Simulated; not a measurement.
# HfB2: the cost of one run

Method: DFT PBE, scalar-relativistic, plane waves, PAW.

1 further run of the same task is left out (it didn't finish).

## (1) The structure to begin with

It takes space group P6/mmm (No. 191, hexagonal). The conventional cell has a = 3.133 Å, b = 3.133 Å, c = 3.479 Å, α = 90.00°, β = 90.00°, γ = 120.00°. Around Hf (site symmetry 6/mmm) lie 12 B at 2.51 Å. Around B (site symmetry -6m2) lie 3 B at 1.81 Å and 6 Hf at 2.51 Å.

Structure file:

```xyz
3
Lattice="3.1327 0.0000 0.0000 -1.5663 2.7130 0.0000 0.0000 0.0000 3.4792" Properties=species:S:1:pos:R:3 pbc="T T T"
Hf    0.0000    0.0000    0.0000
B     0.0000    1.8087    1.7396
B     1.5663    0.9043    1.7396
```

This is candidate A: structure listed in a database for this formula (P6/mmm, No. 191).

(A quick probe on a coarse mesh, which set the mesh and smearing, is not shown.)

## (3) Relaxing cell and atoms (candidate A)

The input, input.yaml:

```yaml
crystal:
  lattice:
    - [3.1326790839, 0.0, 0.0]
    - [-1.5663395419, 2.7129796685, 0.0]
    - [0.0, 0.0, 3.47921399]
  atoms:
    - { symbol: Hf, position: [0.0, 0.0, 0.0] }
    - { symbol: B, position: [0.33333333, 0.66666667, 0.5] }
    - { symbol: B, position: [0.66666667, 0.33333333, 0.5] }
basis:
  ecutwfc: 420
kpoints:
  mp_grid: { grid: [18, 18, 14] }
hamiltonian:
  xc: pbe
scf:
  occupations: { method: gaussian, width: 0.1 }
output:
  forces: true
  stress: true
  eigenvalues: true
relax:
  adjacent_minimum: "off"
  f_tol: 0.01
  max_steps: 80
  cell: { stress_tol: 0.05 }
```

Run with:

```
dft run input.yaml --threads 1 --pin off --max-ram 2560MiB --backend cpu --events-out ev --progress --plain --runs-dir out
```

Q: Estimate wall time and peak memory on 1 thread of an x86-64 CPU, shared host.

About 1.7 min, with a peak of 0.48 GiB.
